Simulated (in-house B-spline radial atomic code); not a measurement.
**Rn⁴⁺: excited configurations**

Wanted: excitation energies of Rn⁴⁺ as differences of total energies (ΔSCF).

Method: scalar-relativistic (spin-free one-electron X2C) r2SCAN0, spin-polarised, spherical density, exact exchange averaged over the configuration, Fermi nucleus, basis-set limit. Code: in-house B-spline radial atomic code version 1.

## 1. The system

* element: radon (Z = 86)
* charge: +4
* electrons: 82
* configuration: [Xe] 4f14 5d10 6s2 6p2
* Hamiltonian: scalar-relativistic (X2C)
* nucleus: Fermi, rms radius 5.691 fm

The outer shells:

[Xe] 4f14 5d10 6s2 6p2
```
[Xe] core
4f [↑↓][↑↓][↑↓][↑↓][↑↓][↑↓][↑↓]
5d [↑↓][↑↓][↑↓][↑↓][↑↓]
6s [↑↓]
6p [↑ ][↑ ][  ]
```

Where spins are not typed, each open shell is filled with up spins first.

The run's settings:

```ini
Z = 86
electrons = 82.0
configuration = [Xe] 4f14 5d10 6s2 6p2
hamiltonian = x2c
method = r2scan0
spin_polarised = True
nucleus = fermi
rms_radius = 5.6915
mass_number = 222
atomic_mass = 222.017576017
speed_of_light = 137.035999084
exact_exchange = averaged over the configuration
```

The reference is known from an earlier run: -23558.657999 hartree in all. Up to eight levels, counted from the top:

| orbital | occupation | energy (eV) | <r> (bohr) |
| --- | --- | --- | --- |
| 5s down | 1 | -254.01 | 0.7729 |
| 5p up | 3 | -179.98 | 0.8694 |
| 5p down | 3 | -179.70 | 0.8694 |
| 5d up | 5 | -93.206 | 1.069 |
| 5d down | 5 | -92.826 | 1.061 |
| 6s up | 1 | -65.147 | 1.765 |
| 6s down | 1 | -61.964 | 1.739 |
| 6p up | 2 | -47.391 | 2.077 |

## 2. [Xe] 4f14 5d9 6s2 6p2 7s1

Changes to the settings of step 1:

```diff
@@ -2,3 +2,3 @@
 electrons = 82.0
-configuration = [Xe] 4f14 5d10 6s2 6p2
+configuration = [Xe] 4f14 5d9 6s2 6p2 7s1
 hamiltonian = x2c
```

Launch:

```sh
$ python run_scf.py task.json out
```

One command runs all members of the session, one after another, from task.json.

Main fields of the result record, rounded:

```text
{
  "status": "converged",
  "scf [iteration, energy, orbital gradient]": [
    [1, -23556.1404535, 0.22],
    [2, -23556.1595338, 0.00261],
    [3, -23556.159563, 0.00138],
    [4, -23556.1595692, 0.00068],
    [5, -23556.1595718, 0.000153],
    [6, -23556.1595719, 3.62e-05],
    [7, -23556.1595719, 7.51e-06],
    [8, -23556.1595719, 1.62e-06],
    [9, -23556.1595719, 1.97e-07]
  ],
  "energy [hartree]": {"total": -23556.1595719, "kinetic": 27940.3518246, "nuclear": -59901.0072792, "coulomb": 8831.97570485, "exact_exchange": -105.228340959, "xc": -322.251481227},
  "orbitals [hartree, bohr; first row names the columns]": [
    ["name", "occ", "eps", "<r>"],
    ["1s up", 1.0, -3619.9685, 0.014145],
    ["1s down", 1.0, -3619.9629, 0.014145],
    ["2s up", 1.0, -663.13578, 0.062289],
    ["2s down", 1.0, -663.125, 0.062289],
    ["2p up", 3.0, -566.10109, 0.057261],
    ["2p down", 3.0, -566.08955, 0.057261],
    ["3s up", 1.0, -165.31244, 0.16238],
    ["3s down", 1.0, -165.30729, 0.16237],
    ["3p up", 3.0, -137.5455, 0.16481],
    ["3p down", 3.0, -137.53904, 0.16481],
    ["3d up", 5.0, -109.29935, 0.15056],
    ["3d down", 5.0, -109.29009, 0.15057],
    ["4s up", 1.0, -41.5971, 0.3564],
    ["4s down", 1.0, -41.582226, 0.35644],
    ["4p up", 3.0, -32.381503, 0.37982],
    ["4p down", 3.0, -32.367524, 0.37983],
    ["4d up", 5.0, -21.753377, 0.39836],
    ["4d down", 5.0, -21.737891, 0.39841],
    ["5s up", 1.0, -9.7871162, 0.77007],
    ["5s down", 1.0, -9.7220522, 0.76976],
    ["5p up", 3.0, -7.0370912, 0.8647],
    ["5p down", 3.0, -6.9636734, 0.86374],
    ["4f up", 7.0, -10.369998, 0.40692],
    ["4f down", 7.0, -10.355562, 0.40659],
    ["5d up", 5.0, -3.8086302, 1.0503],
    ["5d down", 4.0, -3.7438418, 1.0446],
    ["6s up", 1.0, -2.6329093, 1.7028],
    ["6s down", 1.0, -2.4897731, 1.696],
    ["6p up", 2.0, -1.9269882, 2.0056],
    ["7s up", 1.0, -1.0686069, 3.43]
  ],
  "sum_r [bohr^k]": {"-1": 728.5035, "1": 42.98089, "2": 52.37807},
  "energy_minus_base [hartree]": 2.49842758
}
```

Run time: 0.9 s. Hardware: 1 thread, shared host.

energy_minus_base is the energy less that of the reference run. Meta-GGA runs start from a PBE run whose iterations are not counted.

## 3. [Xe] 4f13 5d10 5f1 6s2 6p2

Changes to the settings of step 2:

```diff
@@ -2,3 +2,3 @@
 electrons = 82.0
-configuration = [Xe] 4f14 5d9 6s2 6p2 7s1
+configuration = [Xe] 4f13 5d10 5f1 6s2 6p2
 hamiltonian = x2c
```

Results of the run:

```text
{
  "status": "converged",
  "scf [iteration, energy, orbital gradient]": [
    [1, -23549.5486502, 0.22],
    [2, -23549.5676568, 0.00263],
    [3, -23549.5676682, 0.00128],
    [4, -23549.5676711, 0.000627],
    [5, -23549.5676721, 4.27e-05],
    [6, -23549.5676721, 3.75e-06],
    [7, -23549.5676721, 9.98e-07],
    [8, -23549.5676721, 1.95e-07]
  ],
  "energy [hartree]": {"total": -23549.5676721, "kinetic": 27934.9745278, "nuclear": -59864.6237739, "coulomb": 8806.55069985, "exact_exchange": -104.790141739, "xc": -321.678984191},
  "orbitals [hartree, bohr; first row names the columns]": [
    ["name", "occ", "eps", "<r>"],
    ["1s up", 1.0, -3620.3978, 0.014145],
    ["1s down", 1.0, -3620.3936, 0.014145],
    ["2s up", 1.0, -663.61613, 0.062292],
    ["2s down", 1.0, -663.61402, 0.062292],
    ["2p up", 3.0, -566.57541, 0.057266],
    ["2p down", 3.0, -566.57116, 0.057265],
    ["3s up", 1.0, -165.90551, 0.16239],
    ["3s down", 1.0, -165.84703, 0.16236],
    ["3p up", 3.0, -138.13806, 0.16482],
    ["3p down", 3.0, -138.07476, 0.16478],
    ["3d up", 5.0, -109.8821, 0.15059],
    ["3d down", 5.0, -109.82717, 0.15053],
    ["4s up", 1.0, -42.052577, 0.3555],
    ["4s down", 1.0, -41.961082, 0.35558],
    ["4p up", 3.0, -32.802835, 0.37845],
    ["4p down", 3.0, -32.7122, 0.37858],
    ["4d up", 5.0, -22.149327, 0.39601],
    ["4d down", 5.0, -22.051553, 0.39623],
    ["5s up", 1.0, -9.7788758, 0.76291],
    ["5s down", 1.0, -9.7365103, 0.76396],
    ["5p up", 3.0, -6.982207, 0.85546],
    ["5p down", 3.0, -6.9448174, 0.85569],
    ["4f up", 7.0, -10.776785, 0.40139],
    ["4f down", 6.0, -10.690524, 0.40191],
    ["5d up", 5.0, -3.7051704, 1.0388],
    ["5d down", 5.0, -3.6610156, 1.0317],
    ["5f up", 1.0, -1.0523241, 1.8806],
    ["6s up", 1.0, -2.5110195, 1.7202],
    ["6s down", 1.0, -2.3632271, 1.702],
    ["6p up", 2.0, -1.8275571, 2.0192]
  ],
  "sum_r [bohr^k]": {"-1": 728.0808, "1": 41.83434, "2": 44.33338},
  "energy_minus_base [hartree]": 9.09032735
}
```

Wall time 0.88 s (1 thread, shared host).

Radial density 4πr²n(r) and outer radial functions P(r) = rR(r):

| r (bohr) | 4πr²n | 4f down | 5f up | 6p up |
| --- | --- | --- | --- | --- |
| 0.00168 | 46.27 | 0.0000 | 0.0000 | 0.0049 |
| 0.00260 | 70.56 | 0.0000 | 0.0000 | 0.0092 |
| 0.00404 | 99.30 | 0.0000 | 0.0000 | 0.0176 |
| 0.00627 | 122.9 | 0.0000 | 0.0000 | 0.0329 |
| 0.00973 | 127.2 | 0.0002 | 0.0001 | 0.0591 |
| 0.0151 | 111.6 | 0.0011 | 0.0003 | 0.0980 |
| 0.0234 | 112.5 | 0.0052 | 0.0012 | 0.1400 |
| 0.0363 | 153.8 | 0.0222 | 0.0052 | 0.1473 |
| 0.0564 | 156.1 | 0.0856 | 0.0200 | 0.0549 |
| 0.0874 | 130.3 | 0.2770 | 0.0644 | -0.1333 |
| 0.136 | 155.7 | 0.7146 | 0.1631 | -0.1877 |
| 0.210 | 94.27 | 1.3232 | 0.2853 | 0.1104 |
| 0.327 | 107.5 | 1.6430 | 0.2837 | 0.2709 |
| 0.507 | 52.22 | 1.2195 | 0.0004 | -0.2219 |
| 0.786 | 30.61 | 0.4858 | -0.4426 | -0.3859 |
| 1.22 | 13.88 | 0.0864 | -0.7215 | 0.3797 |
| 1.89 | 4.344 | 0.0052 | -0.6927 | 0.8446 |
| 2.94 | 0.6922 | 0.0001 | -0.4024 | 0.4344 |
| 4.55 | 0.02022 | 0.0000 | -0.1101 | 0.0603 |
| 7.07 | 7.760e-05 | 0.0000 | -0.0086 | 0.0014 |

On the record's full grid the radial density has clear maxima near r = 0.0078, 0.045, 0.14, 0.33 bohr.

## 4. Run with [Xe] 4f14 5d10 6s2 6p1 7p1

Changes to the settings of step 3:

```diff
@@ -2,3 +2,3 @@
 electrons = 82.0
-configuration = [Xe] 4f13 5d10 5f1 6s2 6p2
+configuration = [Xe] 4f14 5d10 6s2 6p1 7p1
 hamiltonian = x2c
```

Results of the run:

```text
{
  "status": "converged",
  "scf [iteration, energy, orbital gradient]": [
    [1, -23557.6717443, 0.22],
    [2, -23557.6897113, 0.0331],
    [3, -23557.6892235, 0.0269],
    [4, -23557.688823, 0.0218],
    [5, -23557.6882248, 0.0137],
    [6, -23557.6876129, 0.00096],
    [7, -23557.6876109, 0.000101],
    [8, -23557.6876116, 5.4e-05],
    [9, -23557.6876119, 2.32e-05],
    [10, -23557.6876119, 1.11e-05],
    [11, -23557.6876119, 2.97e-06],
    [12, -23557.6876119, 5.43e-07]
  ],
  "energy [hartree]": {"total": -23557.6876119, "kinetic": 27941.1832714, "nuclear": -59921.5785581, "coulomb": 8850.70067852, "exact_exchange": -105.415923973, "xc": -322.577079716},
  "orbitals [hartree, bohr; first row names the columns]": [
    ["name", "occ", "eps", "<r>"],
    ["1s up", 1.0, -3619.7168, 0.014145],
    ["1s down", 1.0, -3619.7141, 0.014145],
    ["2s up", 1.0, -662.86805, 0.062289],
    ["2s down", 1.0, -662.86756, 0.062289],
    ["2p up", 3.0, -565.83367, 0.057261],
    ["2p down", 3.0, -565.83188, 0.057262],
    ["3s up", 1.0, -165.05419, 0.16238],
    ["3s down", 1.0, -165.05294, 0.16238],
    ["3p up", 3.0, -137.2872, 0.16481],
    ["3p down", 3.0, -137.28538, 0.16481],
    ["3d up", 5.0, -109.03829, 0.15057],
    ["3d down", 5.0, -109.03706, 0.15057],
    ["4s up", 1.0, -41.343281, 0.35644],
    ["4s down", 1.0, -41.340239, 0.35644],
    ["4p up", 3.0, -32.12939, 0.37986],
    ["4p down", 3.0, -32.126074, 0.37986],
    ["4d up", 5.0, -21.501765, 0.39841],
    ["4d down", 5.0, -21.499038, 0.39838],
    ["5s up", 1.0, -9.5462044, 0.7723],
    ["5s down", 1.0, -9.5376642, 0.77266],
    ["5p up", 3.0, -6.8123823, 0.86894],
    ["5p down", 3.0, -6.805342, 0.86893],
    ["4f up", 7.0, -10.119546, 0.40709],
    ["4f down", 7.0, -10.116841, 0.40704],
    ["5d up", 5.0, -3.6186828, 1.0634],
    ["5d down", 5.0, -3.6084932, 1.0587],
    ["6s up", 1.0, -2.5194857, 1.7276],
    ["6s down", 1.0, -2.4508866, 1.7192],
    ["6p up", 1.0, -1.6310898, 2.8882],
    ["7p up", 1.0, -1.0674484, 3.2391]
  ],
  "sum_r [bohr^k]": {"-1": 728.7405, "1": 42.93398, "2": 55.3111},
  "energy_minus_base [hartree]": 0.970387587
}
```

It took 1.1 s on 1 thread, shared host.

## 5. Run with [Xe] 4f14 5d10 6s1 6p2 7p1

Changes to the settings of step 4:

```diff
@@ -2,3 +2,3 @@
 electrons = 82.0
-configuration = [Xe] 4f14 5d10 6s2 6p1 7p1
+configuration = [Xe] 4f14 5d10 6s1 6p2 7p1
 hamiltonian = x2c
```

Results of the run:

```text
{
  "status": "converged",
  "scf [iteration, energy, orbital gradient]": [
    [1, -23557.1376228, 0.22],
    [2, -23557.1584629, 0.00402],
    [3, -23557.1585171, 0.00162],
    [4, -23557.1585238, 0.000806],
    [5, -23557.1585263, 4.65e-05],
    [6, -23557.1585263, 9.48e-06],
    [7, -23557.1585263, 1.78e-06],
    [8, -23557.1585263, 9.16e-07],
    [9, -23557.1585263, 9.38e-08]
  ],
  "energy [hartree]": {"total": -23557.1585264, "kinetic": 27939.9463819, "nuclear": -59915.3440296, "coulomb": 8846.26028692, "exact_exchange": -105.433658716, "xc": -322.58750686},
  "orbitals [hartree, bohr; first row names the columns]": [
    ["name", "occ", "eps", "<r>"],
    ["1s up", 1.0, -3619.778, 0.014145],
    ["1s down", 1.0, -3619.7688, 0.014145],
    ["2s up", 1.0, -662.92394, 0.062289],
    ["2s down", 1.0, -662.92092, 0.062289],
    ["2p up", 3.0, -565.88994, 0.057261],
    ["2p down", 3.0, -565.88565, 0.057262],
    ["3s up", 1.0, -165.11145, 0.16238],
    ["3s down", 1.0, -165.10618, 0.16238],
    ["3p up", 3.0, -137.34477, 0.16481],
    ["3p down", 3.0, -137.33975, 0.16481],
    ["3d up", 5.0, -109.09523, 0.15057],
    ["3d down", 5.0, -109.09182, 0.15057],
    ["4s up", 1.0, -41.402556, 0.35644],
    ["4s down", 1.0, -41.391354, 0.35646],
    ["4p up", 3.0, -32.188843, 0.37986],
    ["4p down", 3.0, -32.178949, 0.37983],
    ["4d up", 5.0, -21.560694, 0.39843],
    ["4d down", 5.0, -21.552087, 0.39834],
    ["5s up", 1.0, -9.6091585, 0.77199],
    ["5s down", 1.0, -9.581761, 0.77304],
    ["5p up", 3.0, -6.8738715, 0.86896],
    ["5p down", 3.0, -6.8530684, 0.86722],
    ["4f up", 7.0, -10.178398, 0.40712],
    ["4f down", 7.0, -10.170037, 0.40699],
    ["5d up", 5.0, -3.6804382, 1.0655],
    ["5d down", 5.0, -3.6442763, 1.0504],
    ["6s up", 1.0, -2.614008, 1.7239],
    ["6p up", 2.0, -1.9237389, 2.0085],
    ["7p up", 1.0, -0.86285781, 4.0821]
  ],
  "sum_r [bohr^k]": {"-1": 728.6625, "1": 43.14596, "2": 56.13367},
  "energy_minus_base [hartree]": 1.49947314
}
```

Run time: 0.89 s. Hardware: 1 thread, shared host.

## 6. [Kr] 4d9 4f14 5s2 5p6 5d10 6s2 6p2 6d1

Changes to the settings of step 5:

```diff
@@ -2,3 +2,3 @@
 electrons = 82.0
-configuration = [Xe] 4f14 5d10 6s1 6p2 7p1
+configuration = [Kr] 4d9 4f14 5s2 5p6 5d10 6s2 6p2 6d1
 hamiltonian = x2c
```

Results of the run:

```text
{
  "status": "converged",
  "scf [iteration, energy, orbital gradient]": [
    [1, -23538.195631, 0.22],
    [2, -23538.2144912, 0.0028],
    [3, -23538.2145104, 0.00135],
    [4, -23538.2145152, 0.000662],
    [5, -23538.2145171, 7.5e-05],
    [6, -23538.2145171, 1e-05],
    [7, -23538.2145171, 2.26e-06],
    [8, -23538.2145171, 4.61e-07]
  ],
  "energy [hartree]": {"total": -23538.2145171, "kinetic": 27922.672627, "nuclear": -59827.2609553, "coulomb": 8792.10809806, "exact_exchange": -104.515309482, "xc": -321.218977344},
  "orbitals [hartree, bohr; first row names the columns]": [
    ["name", "occ", "eps", "<r>"],
    ["1s up", 1.0, -3620.8396, 0.014145],
    ["1s down", 1.0, -3620.8344, 0.014145],
    ["2s up", 1.0, -664.0159, 0.062286],
    ["2s down", 1.0, -663.95535, 0.062284],
    ["2p up", 3.0, -566.98459, 0.057259],
    ["2p down", 3.0, -566.92861, 0.057256],
    ["3s up", 1.0, -166.04955, 0.16234],
    ["3s down", 1.0, -166.03268, 0.16234],
    ["3p up", 3.0, -138.28349, 0.16477],
    ["3p down", 3.0, -138.26093, 0.16475],
    ["3d up", 5.0, -110.06263, 0.1505],
    ["3d down", 5.0, -110.01311, 0.15055],
    ["4s up", 1.0, -42.203318, 0.35554],
    ["4s down", 1.0, -42.070445, 0.35557],
    ["4p up", 3.0, -32.957508, 0.37848],
    ["4p down", 3.0, -32.814263, 0.3786],
    ["4d up", 5.0, -22.306334, 0.39602],
    ["4d down", 4.0, -22.200595, 0.39679],
    ["4f up", 7.0, -10.90536, 0.4018],
    ["4f down", 7.0, -10.807102, 0.40207],
    ["5s up", 1.0, -9.9223201, 0.76209],
    ["5s down", 1.0, -9.8819372, 0.76382],
    ["5p up", 3.0, -7.1194323, 0.85361],
    ["5p down", 3.0, -7.0893496, 0.85509],
    ["5d up", 5.0, -3.8264757, 1.0326],
    ["5d down", 5.0, -3.7984929, 1.0276],
    ["6s up", 1.0, -2.5937468, 1.7112],
    ["6s down", 1.0, -2.4576544, 1.6799],
    ["6p up", 2.0, -1.903533, 2.0057],
    ["6d up", 1.0, -1.1303186, 2.6601]
  ],
  "sum_r [bohr^k]": {"-1": 727.6478, "1": 42.50733, "2": 47.66499},
  "energy_minus_base [hartree]": 20.4434824
}
```

Wall time 0.81 s (1 thread, shared host).

## 7. Configuration [Xe] 4f14 5d9 6s2 6p2 7d1

Changes to the settings of step 6:

```diff
@@ -2,3 +2,3 @@
 electrons = 82.0
-configuration = [Kr] 4d9 4f14 5s2 5p6 5d10 6s2 6p2 6d1
+configuration = [Xe] 4f14 5d9 6s2 6p2 7d1
 hamiltonian = x2c
```

Results of the run:

```text
{
  "status": "converged",
  "scf [iteration, energy, orbital gradient]": [
    [1, -23555.6864428, 0.22],
    [2, -23555.7059023, 0.00281],
    [3, -23555.705926, 0.00139],
    [4, -23555.7059296, 0.000679],
    [5, -23555.7059308, 4.14e-05],
    [6, -23555.7059308, 4.81e-06],
    [7, -23555.7059308, 1.54e-06],
    [8, -23555.7059308, 7.16e-07]
  ],
  "energy [hartree]": {"total": -23555.7059308, "kinetic": 27939.6611023, "nuclear": -59892.6635655, "coulomb": 8824.68604967, "exact_exchange": -105.18912744, "xc": -322.200389903},
  "orbitals [hartree, bohr; first row names the columns]": [
    ["name", "occ", "eps", "<r>"],
    ["1s up", 1.0, -3620.0606, 0.014145],
    ["1s down", 1.0, -3620.0561, 0.014145],
    ["2s up", 1.0, -663.22576, 0.062289],
    ["2s down", 1.0, -663.21515, 0.062289],
    ["2p up", 3.0, -566.19139, 0.057261],
    ["2p down", 3.0, -566.1797, 0.057261],
    ["3s up", 1.0, -165.40189, 0.16238],
    ["3s down", 1.0, -165.3974, 0.16237],
    ["3p up", 3.0, -137.63533, 0.16481],
    ["3p down", 3.0, -137.62912, 0.16481],
    ["3d up", 5.0, -109.38929, 0.15056],
    ["3d down", 5.0, -109.38001, 0.15057],
    ["4s up", 1.0, -41.686073, 0.3564],
    ["4s down", 1.0, -41.672275, 0.35644],
    ["4p up", 3.0, -32.470899, 0.37981],
    ["4p down", 3.0, -32.457533, 0.37983],
    ["4d up", 5.0, -21.842846, 0.39835],
    ["4d down", 5.0, -21.827827, 0.3984],
    ["5s up", 1.0, -9.8748462, 0.77004],
    ["5s down", 1.0, -9.8109314, 0.76974],
    ["5p up", 3.0, -7.1251346, 0.86428],
    ["5p down", 3.0, -7.0523743, 0.86373],
    ["4f up", 7.0, -10.459449, 0.4069],
    ["4f down", 7.0, -10.445451, 0.40658],
    ["5d up", 5.0, -3.8944455, 1.0494],
    ["5d down", 4.0, -3.8321725, 1.0442],
    ["6s up", 1.0, -2.7137151, 1.7032],
    ["6s down", 1.0, -2.5703161, 1.6892],
    ["6p up", 2.0, -2.0061007, 1.9787],
    ["7d up", 1.0, -0.63341165, 5.1341]
  ],
  "sum_r [bohr^k]": {"-1": 728.4051, "1": 44.61758, "2": 68.25556},
  "energy_minus_base [hartree]": 2.95206864
}
```

Run time: 0.86 s. Hardware: 1 thread, shared host.

## 8. The excitation energies

| net move | configuration | 2|M_S|+1 | energy above the reference (eV) | largest <r> (bohr) |
| --- | --- | --- | --- | --- |
| 6p → 7p | [Xe] 4f14 5d10 6s2 6p1 7p1 | 3 | 26.406 | 3.24 |
| 6s → 7p | [Xe] 4f14 5d10 6s1 6p2 7p1 | 5 | 40.803 | 4.08 |
| 5d → 7s | [Xe] 4f14 5d9 6s2 6p2 7s1 | 5 | 67.986 | 3.43 |
| 5d → 7d | [Xe] 4f14 5d9 6s2 6p2 7d1 | 5 | 80.330 | 5.13 |
| 4f → 5f | [Xe] 4f13 5d10 5f1 6s2 6p2 | 5 | 247.36 | 2.02 |
| 4d → 6d | [Kr] 4d9 4f14 5s2 5p6 5d10 6s2 6p2 6d1 | 5 | 556.30 | 2.66 |

The lowest of them is 6p → 7p at 26.406 eV and the highest 4d → 6d at 556.30 eV. 3 of them lie more than 60 % above minus the reference's highest level (47.391 eV), in the range where a state can decay by emitting an electron. Two partly filled shells share a symmetry and can mix in the average, which may lower the energy, for: 6p → 7p; 6s → 7p. The reference has 2|M_S|+1 = 3; 5 of the configurations differ from it in spin. These are spherical averages at the typed spins, not spectroscopic levels.
